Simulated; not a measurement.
# YVO4 (scheelite): the structure under pressure, part 4 of 4

Aim: for YVO4 (scheelite), follow the structure under pressure.

DFT PBE, scalar-relativistic, plane waves, PAW.

## 5. Cell and atoms relaxed at 14 GPa

It takes the final geometry of step 4.

File input.yaml:

```yaml
crystal:
  lattice:
    - [-2.4939951117, 2.4939951117, 5.5335600831]
    - [2.4939951117, -2.4939951117, 5.5335600831]
    - [2.4939951117, 2.4939951117, -5.5335600831]
  atoms:
    - { symbol: "Y", position: [0.875, 0.625, 0.25] }
    - { symbol: "Y", position: [0.125, 0.375, 0.75] }
    - { symbol: V, position: [0.375, 0.125, 0.25] }
    - { symbol: V, position: [0.625, 0.875, 0.75] }
    - { symbol: O, position: [0.1455707513, 0.2975867047, 0.3566381624] }
    - { symbol: O, position: [0.8544292487, 0.7024132953, 0.6433618376] }
    - { symbol: O, position: [0.7975867047, 0.9409485423, 0.1520159534] }
    - { symbol: O, position: [0.2024132953, 0.0590514577, 0.8479840466] }
    - { symbol: O, position: [0.4409485423, 0.7889325889, 0.1433618376] }
    - { symbol: O, position: [0.5590514577, 0.2110674111, 0.8566381624] }
    - { symbol: O, position: [0.2889325889, 0.6455707513, 0.3479840466] }
    - { symbol: O, position: [0.7110674111, 0.3544292487, 0.6520159534] }
scf:
  occupations: { method: fixed }
output:
  forces: true
  stress: true
  eigenvalues: true
  write_density: true
  write_potential: true
  elf: true
  volumetric_format: npy
hamiltonian:
  xc: pbe
basis:
  ecutwfc: 520
kpoints:
  mp_grid: { grid: [5, 5, 5] }
relax:
  f_tol: 0.003
  max_steps: 60
  cell: { stress_tol: 0.02, p_target: 14 }
```

Started as:

```sh
dft run input.yaml --threads 4 --pin off --max-ram 10240MiB --backend cpu --events-out ev --progress --plain --runs-dir out
```

The log of the run:

```text
Warning: RAYON_NUM_THREADS=4 ignored (pool sized by the plan → 4); use --threads N
Engine: dft, aarch64-unknown-linux-gnu
Pseudopotentials: kind: paw
Pseudopotential: Y, paw, valence charge 11, recommended cutoff 420 eV (normal), Y.paw
Pseudopotential: V, paw, valence charge 13, recommended cutoff 420 eV (normal), V.paw
Pseudopotential: O, paw, valence charge 6, recommended cutoff 420 eV (normal), O.paw
Functional definition: PBE
  parameter kappa = 0.804
  parameter beta = 0.06672455060314922
  exchange = pbe_x(kappa = kappa, mu = beta*pi^2/3)
  correlation = pbe_c(beta = beta)
Crystal: 12 atoms, lattice volume = 137.675 Å³
Basis set: ecut = 520 eV, 3701 PW (Γ), exchange–correlation on 100×100×100 points (8 copies of the dense FFT grid, shifted against one another)
Bands: 60, of which v1, the nominal top of the filled ones, is band 48 counted from 1 (47 counted from 0)
Symmetry: 8 space group operations
Space group: I41/a (ITA 88), of the structure as read, at distance tolerance 5.2e-5 Å
k-points: 21 of 125
Non-local potential: Y, projectors of the file, l = 0: 3, l = 1: 2, l = 2: 2, l = 3: 1
Non-local potential: V, projectors of the file, l = 0: 3, l = 1: 2, l = 2: 3, l = 3: 1
Non-local potential: O, projectors of the file, l = 0: 2, l = 1: 2, l = 2: 1
PAW form: soft (Blöchl's): semilocal exchange-correlation on the pseudo side does not see the compensation charge
PAW one-centre angular grid: Y, 590 points (default); XC on 64 Gauss nodes
PAW one-centre angular grid: V, 590 points (default); XC on 64 Gauss nodes
PAW one-centre angular grid: O, 110 points (default); XC on 64 Gauss nodes
Initial density: superposition of atomic densities (neutral atoms: chi_scale 0, normalization atom), corrected by the library's trained network
Initial wavefunctions: pseudopotential atomic-orbital guess
Functional: x = pbe(κ = 0.804, μ = 0.2195149727645171), c = pbe(β = 0.06672455060314922)
SCF iter   1: F=—  HF=-18077.774910 eV  |F-HF|=—  |Δ(HF+E_count)|=         —  Δρ=3.43e-3  dr2=1.08e-2  ethr=1.77e-3  ⟨swp⟩=3.8  Hψ=3686  notcnv=0  defer=202
preconditioner: auto → Resta (q_TF=auto, 2.569 Å⁻¹)  ε∞=5.7  [insulator: Δε(μ)=2.817 eV  Ē_g=12.696 eV  n_scr=36 (ndim 8)  ℏωp=27.6 eV  f_vac=0.017  ε∞_Penn≈5.7]
SCF iter   2: F=—  HF=-18077.777826 eV  |F-HF|=—  |Δ(HF+E_count)|=   2.92e-3  Δρ=3.05e-3  dr2=1.35e-2  ethr=1.13e-5  ⟨swp⟩=3.0  Hψ=2441  notcnv=0  defer=210
SCF iter   3: F=—  HF=-18077.776626 eV  |F-HF|=—  |Δ(HF+E_count)|=   1.20e-3  Δρ=9.45e-4  dr2=3.60e-4  ethr=1.13e-5  ⟨swp⟩=2.0  Hψ=1639  notcnv=0  defer=210
SCF iter   4: F=—  HF=-18077.777112 eV  |F-HF|=—  |Δ(HF+E_count)|=   4.86e-4  Δρ=1.59e-4  dr2=1.96e-5  ethr=3.75e-7  ⟨swp⟩=2.0  Hψ=1936  notcnv=0  defer=210
SCF iter   5: F=—  HF=-18077.777116 eV  |F-HF|=—  |Δ(HF+E_count)|=   4.13e-6  Δρ=4.61e-5  dr2=1.71e-6  ethr=2.04e-8  ⟨swp⟩=2.0  Hψ=1774  notcnv=0  defer=164
SCF iter   6: F=-18077.777117 eV  HF=-18077.777117 eV  |F-HF|=5.62e-9  |Δ(HF+E_count)|=   1.28e-6  Δρ=9.00e-6  dr2=8.20e-8  ethr=1.04e-10  ⟨swp⟩=14.1  Hψ=9988  notcnv=0
SCF 1 converged in 6 iterations: F = -18077.777117 eV  dr2 = 8.20e-8
relax step   1: F+E_penalty+E_count = -18077.77711722 eV  Δ(F+E_penalty+E_count) = +0.000e0 eV  max|allowed force component| = 1.616e-3 eV/Å  Δτ_max = 0.0000 Å  P = +8.007 GPa  Ω = 137.675 Å³  (6 SCF iters, dr2 threshold 1.00e-7 eV, accepted)
Crystal: 12 atoms, lattice volume = 131.212 Å³
Basis set: ecut = 520 eV, 3525 PW (Γ), exchange–correlation on 100×100×100 points (8 copies of the dense FFT grid, shifted against one another)
Initial density: handed on by an earlier stage of this run
Initial wavefunctions: those handed on with the density
iter 1 solved again at ethr=2.14e-4 eV; its pass at ethr=3.10e-3 eV (dr2=2.05e-1 eV) is discarded
SCF iter   1: F=—  HF=-18077.298286 eV  |F-HF|=—  |Δ(HF+E_count)|=         —  Δρ=1.05e-2  dr2=2.03e-1  ethr=2.14e-4  ⟨swp⟩=1.0  Hψ=4765  notcnv=0  defer=162
preconditioner: auto → Resta (q_TF=auto, 2.590 Å⁻¹)  ε∞=5.8  [insulator: Δε(μ)=2.901 eV  Ē_g=12.861 eV  n_scr=36 (ndim 8)  ℏωp=28.3 eV  f_vac=0.009  ε∞_Penn≈5.8]
SCF iter   2: F=—  HF=-18077.291231 eV  |F-HF|=—  |Δ(HF+E_count)|=   7.06e-3  Δρ=1.12e-2  dr2=1.71e-1  ethr=2.12e-4  ⟨swp⟩=2.6  Hψ=1696  notcnv=0  defer=181
SCF iter   3: F=—  HF=-18077.269778 eV  |F-HF|=—  |Δ(HF+E_count)|=   2.15e-2  Δρ=2.25e-3  dr2=1.16e-2  ethr=1.78e-4  ⟨swp⟩=2.0  Hψ=1659  notcnv=0  defer=189
SCF iter   4: F=—  HF=-18077.266974 eV  |F-HF|=—  |Δ(HF+E_count)|=   2.80e-3  Δρ=6.49e-4  dr2=7.20e-4  ethr=1.21e-5  ⟨swp⟩=2.6  Hψ=1931  notcnv=0  defer=210
SCF iter   5: F=—  HF=-18077.267007 eV  |F-HF|=—  |Δ(HF+E_count)|=   3.35e-5  Δρ=2.08e-4  dr2=4.50e-5  ethr=7.50e-7  ⟨swp⟩=2.0  Hψ=1777  notcnv=0  defer=210
SCF iter   6: F=—  HF=-18077.267054 eV  |F-HF|=—  |Δ(HF+E_count)|=   4.73e-5  Δρ=1.33e-4  dr2=2.53e-5  ethr=4.69e-8  ⟨swp⟩=2.2  Hψ=1798  notcnv=0  defer=210
SCF iter   7: F=—  HF=-18077.267059 eV  |F-HF|=—  |Δ(HF+E_count)|=   4.34e-6  Δρ=4.12e-5  dr2=2.68e-6  ethr=2.64e-8  ⟨swp⟩=2.0  Hψ=1541  notcnv=0  defer=210
SCF iter   8: F=-18077.267059 eV  HF=-18077.267059 eV  |F-HF|=1.39e-7  |Δ(HF+E_count)|=   4.34e-9  Δρ=1.06e-5  dr2=1.77e-7  ethr=1.25e-9  ⟨swp⟩=14.0  Hψ=9929  notcnv=0
SCF 2 converged in 8 iterations: F = -18077.267059 eV  dr2 = 1.77e-7
relax step   2: F+E_penalty+E_count = -18077.26705866 eV  Δ(F+E_penalty+E_count) = +5.101e-1 eV  max|allowed force component| = 2.408e-1 eV/Å  Δτ_max = 0.0244 Å  P = +16.764 GPa  Ω = 131.212 Å³  energy of the carried Pulay correction = +1.135e-3 eV  (8 SCF iters, dr2 threshold 1.20e-6 eV, accepted)
Crystal: 12 atoms, lattice volume = 133.400 Å³
Basis set: ecut = 520 eV, 3565 PW (Γ), exchange–correlation on 100×100×100 points (8 copies of the dense FFT grid, shifted against one another)
iter 1 solved again at ethr=2.96e-5 eV; its pass at ethr=3.10e-3 eV (dr2=2.84e-2 eV) is discarded
SCF iter   1: F=—  HF=-18077.492250 eV  |F-HF|=—  |Δ(HF+E_count)|=         —  Δρ=3.68e-3  dr2=2.78e-2  ethr=2.96e-5  ⟨swp⟩=1.0  Hψ=4599  notcnv=0  defer=164
preconditioner: auto → Resta (q_TF=auto, 2.583 Å⁻¹)  ε∞=5.8  [insulator: Δε(μ)=2.753 eV  Ē_g=12.729 eV  n_scr=36 (ndim 8)  ℏωp=28.0 eV  f_vac=0.017  ε∞_Penn≈5.8]
SCF iter   2: F=—  HF=-18077.491141 eV  |F-HF|=—  |Δ(HF+E_count)|=   1.11e-3  Δρ=3.93e-3  dr2=2.08e-2  ethr=2.90e-5  ⟨swp⟩=2.8  Hψ=1663  notcnv=0  defer=209
SCF iter   3: F=—  HF=-18077.488415 eV  |F-HF|=—  |Δ(HF+E_count)|=   2.73e-3  Δρ=8.91e-4  dr2=1.96e-3  ethr=2.17e-5  ⟨swp⟩=2.0  Hψ=1638  notcnv=0  defer=210
SCF iter   4: F=—  HF=-18077.487923 eV  |F-HF|=—  |Δ(HF+E_count)|=   4.92e-4  Δρ=1.81e-4  dr2=5.95e-5  ethr=2.04e-6  ⟨swp⟩=2.1  Hψ=1882  notcnv=0  defer=210
SCF iter   5: F=—  HF=-18077.487922 eV  |F-HF|=—  |Δ(HF+E_count)|=   5.30e-7  Δρ=4.45e-5  dr2=2.70e-6  ethr=6.19e-8  ⟨swp⟩=2.0  Hψ=1597  notcnv=0  defer=166
SCF iter   6: F=-18077.487925 eV  HF=-18077.487925 eV  |F-HF|=2.60e-7  |Δ(HF+E_count)|=   2.92e-6  Δρ=2.49e-5  dr2=8.64e-7  ethr=1.25e-9  ⟨swp⟩=15.6  Hψ=10727  notcnv=0
SCF 3 converged in 6 iterations: F = -18077.487925 eV  dr2 = 8.64e-7
relax step   3: F+E_penalty+E_count = -18077.48792487 eV  Δ(F+E_penalty+E_count) = -2.209e-1 eV  max|allowed force component| = 1.467e-2 eV/Å  Δτ_max = 0.0137 Å  P = +13.784 GPa  Ω = 133.400 Å³  energy of the carried Pulay correction = +7.415e-4 eV  (6 SCF iters, dr2 threshold 1.20e-6 eV, accepted)
[... 10 lines left out ...]
relax step   4: F+E_penalty+E_count = -18077.48202141 eV  Δ(F+E_penalty+E_count) = +5.903e-3 eV  max|allowed force component| = 8.732e-3 eV/Å  Δτ_max = 0.0034 Å  P = +13.929 GPa  Ω = 133.328 Å³  energy of the carried Pulay correction = +7.553e-4 eV  (5 SCF iters, dr2 threshold 2.15e-7 eV, accepted)
[... 10 lines left out ...]
relax step   5: F+E_penalty+E_count = -18077.47718269 eV  Δ(F+E_penalty+E_count) = +4.839e-3 eV  max|allowed force component| = 1.991e-2 eV/Å  Δτ_max = 0.0015 Å  P = +14.121 GPa  Ω = 133.273 Å³  energy of the carried Pulay correction = +7.651e-4 eV  (6 SCF iters, dr2 threshold 1.31e-8 eV, rejected (line search))
[... 12 lines left out ...]
relax step   6: F+E_penalty+E_count = -18077.48027195 eV  Δ(F+E_penalty+E_count) = +1.749e-3 eV  max|allowed force component| = 1.669e-3 eV/Å  Δτ_max = 0.0008 Å  P = +13.986 GPa  Ω = 133.308 Å³  energy of the carried Pulay correction = +7.589e-4 eV  (8 SCF iters, accepted)
Initial wavefunctions: pseudopotential atomic-orbital guess (no wavefunctions were taken with the density)
iter 1 solved again at ethr=4.91e-8 eV; its pass at ethr=3.10e-3 eV (dr2=4.71e-5 eV) is discarded
SCF iter   1: F=—  HF=-18077.479451 eV  |F-HF|=—  |Δ(HF+E_count)|=         —  Δρ=4.63e-5  dr2=2.94e-7  ethr=4.91e-8  ⟨swp⟩=4.0  Hψ=6973  notcnv=0  defer=210
preconditioner: auto → Resta (q_TF=auto, 2.583 Å⁻¹)  ε∞=5.8  [insulator: Δε(μ)=2.803 eV  Ē_g=12.774 eV  n_scr=36 (ndim 8)  ℏωp=28.0 eV  f_vac=0.015  ε∞_Penn≈5.8]
SCF iter   2: F=—  HF=-18077.479436 eV  |F-HF|=—  |Δ(HF+E_count)|=   1.50e-5  Δρ=2.51e-5  dr2=1.35e-7  ethr=3.06e-10  ⟨swp⟩=2.0  Hψ=2101  notcnv=0  defer=166
SCF iter   3: F=—  HF=-18077.479436 eV  |F-HF|=—  |Δ(HF+E_count)|=   2.40e-7  Δρ=1.31e-5  dr2=2.73e-7  ethr=1.41e-10  ⟨swp⟩=2.0  Hψ=1741  notcnv=0  defer=166
SCF iter   4: F=—  HF=-18077.479436 eV  |F-HF|=—  |Δ(HF+E_count)|=   3.38e-8  Δρ=3.02e-6  dr2=7.78e-9  ethr=1.41e-10  ⟨swp⟩=2.0  Hψ=1979  notcnv=0  defer=166
SCF iter   5: F=—  HF=-18077.479436 eV  |F-HF|=—  |Δ(HF+E_count)|=  2.69e-10  Δρ=5.88e-7  dr2=3.70e-10  ethr=8.11e-12  ⟨swp⟩=2.0  Hψ=1481  notcnv=0  defer=166
SCF iter   6: F=-18077.479436 eV  HF=-18077.479436 eV  |F-HF|=3.64e-12  |Δ(HF+E_count)|=  1.31e-10  Δρ=1.20e-7  dr2=1.57e-11  ethr=1.00e-12  ⟨swp⟩=12.7  Hψ=7369  notcnv=0
SCF 7 converged in 6 iterations: F = -18077.479436 eV  dr2 = 1.57e-11
relax step   7: F+E_penalty+E_count = -18077.47943619 eV  Δ(F+E_penalty+E_count) = +8.358e-4 eV  max|allowed force component| = 1.521e-3 eV/Å  Δτ_max = 0.0000 Å  P = +13.994 GPa  Ω = 133.308 Å³  stress off target by 9.51e-3 GPa  SCF on the basis re-selected at this cell (its energy is not comparable with the rows above)  (6 SCF iters)
basis re-selected at this cell: Δ(F+E_penalty+E_count) = +8.358e-4 eV, ΔP = +0.008 GPa vs the last step (what re-selecting the basis moved, of the pressure what is left beyond the Pulay correction that the steps carried, after the strain that the cell walked since its last selection, with what the two solves' SCF thresholds leave and, on support functions, any second-order correction that the steps lacked; it is no measure of the basis error at this ecutwfc). This SCF's stress stands 9.51e-3 GPa from its target on what of the cell is left free (relax.cell.stress_tol is 2.00e-2 GPa) and its largest allowed force component is 1.52e-3 eV/Å (relax.f_tol is 3.00e-3 eV/Å): within both
SCF converged after 6 iterations
Free energy (F): -18077.479436 eV
Harris-Foulkes:  -18077.479436 eV  (|F-HF|=3.64e-12)
Internal energy: -18077.479436 eV  (E = F + TS)
E sigma→0 (E₀):  -18077.479436 eV
Fermi energy:    9.239532 eV
--- Per-component energies (eV) ---
  E_band       = -602.281703
  E_kinetic    = 2701.161793
  E_local      = -6069.979533  (includes V_loc(G=0)·N_el)
  E_nonlocal   = 382.574786
  E_hartree    = 2328.037178
  E_xc         = -1205.600364
  E_vxc        = -1492.268442  (∫ρ·V_xc dr)
  E_paw        = -9136.263352  (= ΣΔE_a)
  E_vpaw       = -779.850955  (= ΣTr[D̂ρ^β])
  E_aug_tail   = 0.006349  (compensation charges beyond the density's cutoff)
  E_ewald      = -7077.416294
  E_smearing   = -0.000000  (= −TS)
  E_closure    = 0.000000  (closes the sum)
  Σ components = -18077.479436   (vs F -18077.479436, Δ=0.00e0)
--- Forces (eV/Å), atoms counted from 1 ---
  atom   1  Y     -0.00000000     0.00000000    -0.00000000
  atom   2  Y      0.00000000     0.00000000     0.00000000
  atom   3  V      0.00000000    -0.00000000    -0.00000000
  atom   4  V     -0.00000000    -0.00000000     0.00000000
  atom   5  O     -0.00134850     0.00152052     0.00042392
  atom   6  O      0.00134850    -0.00152052    -0.00042392
  atom   7  O     -0.00152052    -0.00134850     0.00042392
  atom   8  O      0.00152052     0.00134850    -0.00042392
  atom   9  O      0.00134850    -0.00152052     0.00042392
  atom  10  O     -0.00134850     0.00152052    -0.00042392
  atom  11  O      0.00152052     0.00134850     0.00042392
  atom  12  O     -0.00152052    -0.00134850    -0.00042392
  max |Σ_I F_I| component: 8.46e-18 eV/Å
--- Stress (GPa, compression-positive) ---
       13.995219      -0.000000      -0.000000
        0.000000      13.995219      -0.000000
       -0.000000      -0.000000      13.990494
  P = ⅓ Tr σ = 13.9936 GPa (139.936 kbar)
--- Band table (eV; the first three rows and the last of 21) ---
  k-point 0: bands = ["-54.7457", "-54.7438", "-30.4581", "-30.4091", "-28.6959", "-28.6959", "-28.6913", "-28.6913", "-28.6900", "-28.6681", "-11.3132", "-10.8896", "-10.8896", "-10.8460", "-10.8460", "-10.4824", "-8.3411", "-7.0087", "-7.0062", "-6.7009", "-6.7009", "-6.5409", "-6.5409", "-6.5235", "4.7427", "4.8141", "4.9018", "4.9494", "4.9494", "5.2071", "5.4423", "6.2847", "6.3122", "6.5455", "6.5455", "6.6898", "6.8425", "6.8425", "6.9556", "7.4702", "7.5602", "7.5602", "7.8812", "7.8812", "8.3483", "8.8256", "9.2395", "9.2395", "12.0426", "12.3280", "12.5478", "12.6500", "13.5621", "13.5621", "14.1710", "14.1710", "14.5607", "14.7221", "15.8186", "16.1472"]
  k-point 1: bands = ["-54.7455", "-54.7440", "-30.4538", "-30.4137", "-28.6965", "-28.6954", "-28.6949", "-28.6910", "-28.6849", "-28.6693", "-11.3071", "-10.9865", "-10.9161", "-10.9045", "-10.7791", "-10.4634", "-7.9652", "-7.1728", "-6.9383", "-6.8770", "-6.8160", "-6.6383", "-6.5013", "-6.3941", "4.6046", "4.8147", "5.0373", "5.1244", "5.2456", "5.5684", "5.7166", "5.7626", "6.0887", "6.1578", "6.5729", "6.5916", "6.6828", "7.0022", "7.0243", "7.4907", "7.6135", "7.7179", "7.8278", "8.1058", "8.6087", "8.6460", "8.8773", "9.0558", "12.1699", "12.4799", "12.5452", "12.7986", "13.5182", "13.5588", "13.9082", "14.0008", "14.5463", "14.7130", "16.0064", "16.1465"]
  k-point 2: bands = ["-54.7450", "-54.7445", "-30.4411", "-30.4255", "-28.6974", "-28.6971", "-28.6947", "-28.6926", "-28.6784", "-28.6729", "-11.2606", "-11.1474", "-10.9365", "-10.9084", "-10.6295", "-10.4986", "-7.4587", "-7.3677", "-7.2921", "-6.9303", "-6.8710", "-6.7222", "-6.3871", "-6.3108", "4.8539", "4.9605", "5.1493", "5.2943", "5.3694", "5.5334", "5.5542", "5.8522", "6.0792", "6.2057", "6.4166", "6.7430", "6.7841", "6.8619", "7.0255", "7.5157", "7.6072", "7.7324", "8.0104", "8.0312", "8.3871", "8.5504", "8.8031", "8.8199", "12.1750", "12.2528", "12.7567", "12.8748", "13.2853", "13.6031", "13.8472", "13.9489", "14.4512", "14.5383", "16.0123", "16.0697"]
  k-point 20: bands = ["-54.7448", "-54.7447", "-30.4365", "-30.4315", "-28.6995", "-28.6991", "-28.6889", "-28.6877", "-28.6793", "-28.6769", "-11.2299", "-11.1267", "-10.9903", "-10.9242", "-10.5791", "-10.5340", "-7.3888", "-7.2979", "-7.0365", "-7.0062", "-6.9126", "-6.8399", "-6.4800", "-6.3513", "4.5568", "4.5820", "5.1047", "5.1409", "5.4959", "5.5110", "5.7112", "5.8574", "6.0992", "6.2761", "6.3960", "6.5161", "6.6265", "6.7669", "7.1953", "7.2603", "7.3910", "7.5434", "8.1430", "8.5671", "8.6212", "8.8105", "8.9777", "9.1087", "12.1574", "12.2455", "12.4364", "12.5241", "13.3990", "13.6523", "14.1408", "14.2610", "14.5627", "14.6774", "15.9861", "16.0479"]
--- Relaxed structure (6 steps of the walk, 5 accepted, 1 SCFs on fresh bases) ---
  F+E_penalty+E_count = -18077.47943619 eV   max|allowed force component| = 1.521e-3 eV/Å   (the final SCF, on the basis selected at the relaxed cell)
  cell:  # Å, volume = 133.3080 Å³
    - [-2.4707120479759452, 2.4707120479759452, 5.459488971020913]
    - [2.4707120479759452, -2.4707120479759452, 5.459488971020913]
    - [2.4707120479759452, 2.4707120479759452, -5.459488971020913]
  atoms:
    - { symbol: Y, position: [0.8750000000000002, 0.6250000000000001, 0.25000000000000006] }
    - { symbol: Y, position: [0.12499999999999997, 0.3749999999999999, 0.7499999999999999] }
    - { symbol: V, position: [0.375, 0.12500000000000006, 0.24999999999999997] }
    - { symbol: V, position: [0.625, 0.875, 0.75] }
    - { symbol: O, position: [0.1415401327850483, 0.2959367895097003, 0.35328708875965414] }
    - { symbol: O, position: [0.8584598672149517, 0.7040632104902995, 0.6467129112403459] }
    - { symbol: O, position: [0.7959367895097004, 0.9426497007500464, 0.15439665672465203] }
    - { symbol: O, position: [0.20406321049029968, 0.05735029924995377, 0.845603343275348] }
    - { symbol: O, position: [0.44264970075004634, 0.7882530440253943, 0.14671291124034586] }
    - { symbol: O, position: [0.5573502992499536, 0.21174695597460574, 0.8532870887596541] }
    - { symbol: O, position: [0.2882530440253942, 0.6415401327850483, 0.3456033432753479] }
    - { symbol: O, position: [0.7117469559746058, 0.3584598672149517, 0.6543966567246519] }
```

Wall time 33 s (4 threads of Arm Neoverse V1, shared host); peak memory 0.76 GiB.

Relaxation path:

```
step  E - E(step 1) (eV/cell)  largest force component (eV/Å)  pressure (GPa)  volume (Å³)
   1                   0.0000                          0.0016            8.01       137.68
   2                   0.5101                          0.2408           16.76       131.21
   3                   0.2892                          0.0147           13.78       133.40
   4                   0.2951                          0.0087           13.93       133.33
   5                   0.2999                          0.0199           14.12       133.27
   6                   0.2968                          0.0017           13.99       133.31
   7                   0.2977                          0.0015           13.99       133.31
```

Step 1 is the start. Step 7 repeats the geometry before it on a plane-wave basis chosen anew for that cell, so its energy need not be comparable with the rows above. Step 5 was tried and not accepted.

Lengths and angles in the start's conventional setting:

«Before» is this run's own start.

|  | before | after | change |
| --- | --- | --- | --- |
| a (Å) | 4.988 | 4.941 | -0.9 % |
| b (Å) | 4.988 | 4.941 | -0.9 % |
| c (Å) | 11.067 | 10.919 | -1.3 % |
| volume (Å³/atom) | 11.47 | 11.11 | -3.2 % |
| shortest distance (Å) | 1.723 | 1.716 | -0.4 % |
| space group (0.01 Å) | I4_1/a | I4_1/a | same |

The run keeps the 8 symmetry operations of the start, so it could not have lowered the symmetry.

The maps below are laid out on this run's own conventional cell (a, b, c = 4.941, 4.941, 10.919 Å).

Density in a lattice plane of the grid's cell (edges 4.94 and 10.92 Å, at 0.250 of the third edge), which holds Y and V.

Ten even steps from '0' (0.03 e/Å³) to '9' (11.68 e/Å³):
```
0000010000
0000232000
0000232000
0000010000
0000000000
1000000000
3200000002
3200000002
1000000000
0000000000
0000000000
0000393000
0000393000
0000000000
0000000000
0000000000
9300000003
9300000003
0000000000
0000000000
```
Columns run along the first of these edges and rows up along the second, over one cell in 10 and 20 even steps from the bottom left corner. Atoms in the plane (fractional): Y at (0.00, 0.62), Y at (0.50, 0.88), V at (0.00, 0.12), V at (0.50, 0.37).

ELF in the same plane.

Ten even steps from '0' (0.01) to '9' (0.85):
```
0010585010
0004979400
0004979400
0110585011
0000000000
8501101105
7940000049
7940000049
8501000105
0277303772
0588222885
0362686263
0000787000
0001121100
0100101001
2110000011
8700000007
8626303626
2288505882
0377202773
```
Columns run along the first of these edges and rows up along the second, over one cell in 10 and 20 even steps from the bottom left corner. Atoms in the plane (fractional): Y at (0.00, 0.62), Y at (0.50, 0.88), V at (0.00, 0.12), V at (0.50, 0.37).

Both are smooth fields of the valence electrons: close to the nuclei they are not physical.

The highest ELF values outside the cores: 0.85 in the shell around O, 0.6 Å from O; 0.83 beside O, off the lines to its neighbours, 0.6 Å from O.

## 6. The runs side by side

The summary covers parts 1 to 4.

```
step  volume (Å³/atom)  pressure (GPa)  energy above the lowest (meV/atom)  gap on the mesh (eV)  time
   2             12.08             0.0                                 0.0                  2.74  39 s
   3             11.75             4.0                                 3.9                  2.76  37 s
   4             11.47             8.0                                14.3                  2.78  32 s
   5             11.11            14.0                                39.1                  2.80  33 s
```

| quantity | value |
| --- | --- |
| relaxed cell, step 2 (conventional) | a = 5.062 Å, b = 5.062 Å, c = 11.309 Å, α = 90.00°, β = 90.00°, γ = 90.00° |

In words: From 0 to 14 GPa the volume falls by 8.0 %, and the gap on the mesh goes from 2.74 eV to 2.80 eV. The space group stays I4_1/a, which the runs' symmetry holds.

These are semilocal Kohn-Sham gaps, which aren't the measured quantity. Such gaps usually fall short of the measured ones.
